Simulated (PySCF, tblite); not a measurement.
# CH₅As+ (doublet): geometry, infrared bands and EPR parameters

What infrared bands and EPR parameters should CH₅As+ (doublet) (`C[AsH2+]`) show?

The runs use tblite 0.8.0 and PySCF 2.14.0, with density-fitted response routines of our own; the level of theory stands in each step. All values are computed, except where a source is named. Atoms are numbered from 0 throughout.

### 1 The molecule as given

7 atoms, charge 1, multiplicity 2; geometry from: force field or distance geometry start.

Bonds of the start (Å): C0–As1 1.94, C0–H2 1.12, C0–H3 1.12, C0–H4 1.10, As1–H5 1.54, As1–H6 1.55.

### 2 Optimising the geometry with GFN2-xTB

What the job is given:

```
{"job": {"kind": "relax", "xc": "GFN2-xTB", "basis": "xTB"}, "charge": 1, "multiplicity": 2}
C     -0.852000    -0.068800    -0.014300
As     1.056900     0.006100    -0.329600
H     -1.312800     0.580900    -0.796100
H     -1.142500     0.412700     0.953200
H     -1.291400    -1.077000     0.000200
H      1.705800     1.373200    -0.032800
H      1.839300    -1.222200     0.192300
```

Launch:

```bash
$ OMP_NUM_THREADS=1 python probes_run.py task.json out
```

One launch serves the whole session: the jobs run in the order shown.

What it wrote:

```text
step      E/eV     max force
  0    -177.40610    1.283
  1    -177.45822    0.709
  2    -177.50773    0.599
  3    -177.54186    0.790
  4    -177.58773    0.675
  5    -177.60707    0.380
  6    -177.61608    0.398
  7    -177.62227    0.372
  8    -177.63050    0.399
  9    -177.63841    0.414
 10    -177.64396    0.254
 11    -177.64653    0.117
 12    -177.64809    0.115
 13    -177.64966    0.134
 14    -177.65108    0.139
 15    -177.65204    0.087
 16    -177.65254    0.061
 17    -177.65285    0.058
 18    -177.65317    0.055
 19    -177.65354    0.062
 20    -177.65387    0.053
 21    -177.65409    0.047
 22    -177.65424    0.041
 23    -177.65435    0.032
 24    -177.65445    0.030
 25    -177.65456    0.040
 26    -177.65473    0.054
 27    -177.65499    0.061
 28    -177.65540    0.077
 29    -177.65595    0.086
 30    -177.65658    0.072
 31    -177.65730    0.106
 32    -177.65815    0.114
 33    -177.65895    0.082
 34    -177.65952    0.065
 35    -177.65987    0.064
 36    -177.66021    0.070
 37    -177.66065    0.073
 38    -177.66108    0.056
 39    -177.66129    0.045
 40    -177.66135    0.035
 41    -177.66140    0.025
 42    -177.66145    0.023
 43    -177.66154    0.034
 44    -177.66165    0.041
 45    -177.66178    0.034
 46    -177.66185    0.019
 47    -177.66188    0.014
 48    -177.66189    0.007
```

Hardware: 1 thread of Arm Neoverse V2, shared host.

Relaxation path: (not every step is listed)

```csv
step,energy from step 0 (eV),largest force (eV/Å)
0,0.0000,1.2833
1,-0.0521,0.7086
2,-0.1016,0.5994
3,-0.1358,0.7898
4,-0.1816,0.6752
5,-0.2010,0.3797
6,-0.2100,0.3979
7,-0.2162,0.3722
8,-0.2244,0.3988
11,-0.2404,0.1169
14,-0.2450,0.1393
17,-0.2467,0.0584
20,-0.2478,0.0525
23,-0.2482,0.0324
26,-0.2486,0.0538
29,-0.2498,0.0855
32,-0.2520,0.1136
35,-0.2538,0.0642
38,-0.2550,0.0560
41,-0.2553,0.0255
43,-0.2554,0.0342
44,-0.2555,0.0415
45,-0.2557,0.0345
46,-0.2557,0.0188
47,-0.2558,0.0139
48,-0.2558,0.0067
```

Close pairs (by a distance rule), those that changed most:

| bond | before (Å) | after (Å) | change (Å) |
| --- | --- | --- | --- |
| As1–H6 | 1.547 | 1.492 | -0.055 |
| As1–H5 | 1.542 | 1.492 | -0.050 |
| C0–H2 | 1.116 | 1.092 | -0.024 |
| C0–As1 | 1.936 | 1.958 | +0.022 |
| C0–H3 | 1.119 | 1.098 | -0.021 |
| C0–H4 | 1.100 | 1.092 | -0.007 |

The end geometry stands in the next job.

### 3 Vibrational analysis with GFN2-xTB

What the job is given:

```
{"job": {"kind": "ir", "xc": "GFN2-xTB", "basis": "xTB"}, "charge": 1, "multiplicity": 2}
C     -0.846643    -0.052273    -0.050289
As     1.065030    -0.078963    -0.473228
H     -1.373034     0.679313    -0.667607
H     -0.921096     0.232639     1.007153
H     -1.292520    -1.038689    -0.197395
H      1.632290     1.259660    -0.136310
H      1.739305    -0.996783     0.490598
```

What it wrote:

```text
mode    cm-1     km/mol
  1     159.2      2.74
  2     503.9      5.76
  3     538.7      8.24
  4     555.8     17.65
  5     814.1     40.53
  6     843.4     72.08
  7     845.7     65.59
  8    1236.0     25.22
  9    1283.6     19.50
 10    1355.4     23.44
 11    1958.0     38.09
 12    1978.5    190.13
 13    2882.8     39.70
 14    2959.5     21.04
 15    2964.6      8.62
```

Which atoms move in the most intense modes:

| cm⁻¹ | km/mol | atoms |
| --- | --- | --- |
| 814 | 40.5 | H3 46 %, C0 14 % |
| 843 | 72.1 | H4 35 %, H2 35 %, C0 16 % |
| 846 | 65.6 | H5 48 %, H6 48 % |
| 1236 | 25.2 | H4 29 %, H2 29 %, H3 28 %, C0 12 % |
| 1355 | 23.4 | H4 45 %, H2 45 % |
| 1958 | 38.1 | H5 56 %, H6 43 % |
| 1978 | 190.1 | H6 55 %, H5 43 % |
| 2883 | 39.7 | H3 93 % |

### 4 g tensor and hyperfine couplings: B3LYP/def2-TZVP-core+pcH-1

Settings changed since step 3:

```diff
@@ -1,2 +1,2 @@
-{"job": {"kind": "ir", "xc": "GFN2-xTB", "basis": "xTB"}, "charge": 1, "multiplicity": 2}
+{"job": {"kind": "epr", "basis": "pcH-1"}, "charge": 1, "multiplicity": 2}
 C     -0.846643    -0.052273    -0.050289
```

With the program's defaults for keys left out, this is: UKS B3LYP, def2-TZVP-core on As, pcH-1 on C H, non-relativistic, mean-field spin-orbit, GIAO.

What it wrote:

```text
UKS, coarse grid
  cycle   1  E = -2276.64334001  |g| = 1.39e+00
  cycle   2  E = -2276.60648290  |g| = 7.91e-01
  cycle   3  E = -2276.67822743  |g| = 3.89e-01
  cycle   4  E = -2276.71307095  |g| = 5.52e-02
  cycle   5  E = -2276.71452986  |g| = 1.42e-02
  cycle   6  E = -2276.71462616  |g| = 1.42e-03
  cycle   7  E = -2276.71462976  |g| = 5.23e-04
UKS, final grid
  cycle   1  E = -2276.71464299  |g| = 4.08e-04
  cycle   2  E = -2276.71464299  |g| = 4.88e-04
  cycle   3  E = -2276.71464307  |g| = 6.42e-05
  cycle   4  E = -2276.71464307  |g| = 2.15e-05
E = -2276.71464307 Eh   <S^2> = 0.7515 (exact 0.7500)
g shifts (ppm)      1          2          3
  rmc          -201       -201       -201
  gc            -12         24         22
  oz_so        -254      32286      49119
  total        -466      32109      48940
hyperfine (MHz)  atom isotope    a_iso     a_fc   dipolar eigenvalues
    0   13C      10.39       9.55    -10.76    -10.13     20.89
    1  75As    1054.46    1073.22   -258.09   -255.16    513.25
    2    1H      -4.56      -4.70     -6.27     -1.96      8.23
    3    1H     116.46     116.51     -7.79     -0.87      8.66
    4    1H      -4.36      -4.49     -6.28     -2.00      8.27
    5    1H      79.70      79.39    -10.33     -0.96     11.28
    6    1H      79.66      79.35    -10.33     -0.95     11.28
```

Wall time 26 s (1 thread of Arm Neoverse V2, shared host); peak memory 0.64 GiB.

Principal g values 2.00185, 2.03443, 2.05126; g(iso) = 2.02918, against 2.00232 for a free electron.

Mean a(iso) over the nuclei that a row names, and the largest dipolar term of the row (other rows stand at the frozen geometry):

```csv
nuclei,isotope,a(iso) (MHz),"a(iso) (G, at g = 2.0023)",largest dipolar term (MHz)
As1,75As,1054.5,376.3,513.2
"H5, H6",1H,79.7,28.4,11.3
"H2, H3, H4",1H,35.8,12.8,8.7
C0,13C,10.4,3.7,20.9
```

Mulliken spin populations:

```csv
atom,value (e)
C0,0.07
As1,0.83
H2,0.00
H3,0.04
H4,0.00
H5,0.03
H6,0.03
```

In first order the couplings over 0.8 MHz of 75As, 1H give 48 distinct lines over 1224.0 G, if the averaged nuclei exchange fast; the same motion can average rows kept apart here too.

The fields below are evaluated on a grid from the run's orbitals.

ELF in a plane through or near 3 of the atoms.

Ten even steps from ' ' (0.00) to '@' (1.00):
```
                                                        
                                                        
                                                        
            ..::----..                                  
          ==%%@@@@@@##::          ::--::                
        --%%@@@@@@@@@@++        --##%%##==..            
      ..++@@@@@@@@@@@@**::    --##@@@@@@%%++..          
        --%%@@@@@@@@%%**--::--++%%@@@@@@@@++..          
        ..++%%@@@@##==----++++**%%@@@@@@##--..          
          ..--====..--::::####::--::**++--..            
          ..--====::--::::**##::::::**++--..            
        ..++%%@@@@##==----++++**%%@@@@@@##==..          
        ==%%@@@@@@@@%%**--::--++%%@@@@@@@@++..          
        ++@@@@@@@@@@@@**::    --##@@@@@@@@++..          
        --%%@@@@@@@@@@++        --##%%##==..            
          ==%%@@@@@@##::          ::--::                
            ..::==--..                                  
                                                        
                                                        
                                                        
```
The map spans 8.6 Å across and 7.5 Å up, centred on the molecule. Atoms in the plane (x, y in Å): C0 (0.8, 0.0), H5 (-1.7, -1.2), H6 (-1.7, 1.2).

log10 of the density (e/Å³) in the same plane.

Values, 10 rows by 14 columns:
```
-4.0 -4.0 -4.0 -4.0 -4.0 -4.0 -4.0 -4.0 -4.0 -4.0 -4.0 -4.0 -4.0 -4.0
-4.0 -4.0 -3.9 -3.4 -3.1 -3.2 -3.4 -3.8 -3.8 -3.9 -4.0 -4.0 -4.0 -4.0
-4.0 -3.7 -2.7 -1.9 -1.4 -1.6 -2.2 -2.4 -2.2 -2.1 -2.6 -3.3 -4.0 -4.0
-4.0 -3.3 -2.0 -1.0 -0.2 -0.5 -1.1 -1.4 -0.9 -0.8 -1.4 -2.4 -3.5 -4.0
-4.0 -3.1 -1.9 -0.9 -0.1  0.0 -0.4 -0.4  0.1  0.1 -1.0 -2.1 -3.1 -4.0
-4.0 -3.1 -1.9 -1.0 -0.3  0.6  0.0  0.0  0.8  0.1 -1.0 -2.0 -3.0 -4.0
-4.0 -3.1 -1.9 -0.8  0.0 -0.2 -0.7 -0.7 -0.3 -0.1 -1.1 -2.1 -3.2 -4.0
-4.0 -3.5 -2.4 -1.5 -0.9 -1.1 -1.7 -2.0 -1.6 -1.5 -2.1 -2.9 -3.8 -4.0
-4.0 -4.0 -3.3 -2.7 -2.3 -2.4 -2.8 -3.1 -3.0 -3.0 -3.4 -4.0 -4.0 -4.0
-4.0 -4.0 -4.0 -3.9 -3.6 -3.7 -3.9 -4.0 -4.0 -4.0 -4.0 -4.0 -4.0 -4.0
```
The map spans 8.6 Å across and 7.5 Å up, centred on the molecule. Atoms in the plane (x, y in Å): C0 (0.8, 0.0), H5 (-1.7, -1.2), H6 (-1.7, 1.2).

On the surface of density 0.002 e/bohr³ the electrostatic potential runs from 4.99 to 6.97 V.

The spin density lies nearest to As1 67 %; H5, H6 about 9 % each; C0 7 %; H3 6 %.

### 5 Outcome

```
                                 quantity                    value
strongest single infrared mode (GFN2-xTB)    1978 cm⁻¹, 190 km/mol
             zero-point energy (GFN2-xTB)            29.8 kcal/mol
                           g(iso) (B3LYP)                  2.02918
                                     ⟨S²⟩       0.752 (exact 0.75)
       largest a(iso) (averaged by class)  75As on As1, 1054.5 MHz
```

The optimisation took 48 steps and gained 0.256 eV; among the close pairs (by a distance rule), As1–H6 changed most, from 1.547 to 1.492 Å. All 15 modes are real, so the xTB geometry is a minimum. The strongest single mode, at 1978 cm⁻¹, moves mainly H6 and H5. Unscaled tight-binding wavenumbers are off by several per cent, some by more. Its intensities can rank the bands wrongly. As1 carries the largest spin population, 0.83 e. The isotropic g lies 26.9 ppt above the free-electron value. The hyperfine terms hold no scalar relativity, which the heavier nuclei need. The conformer search found further structures of the same energy, which may be mirror or relabelled copies of this one.
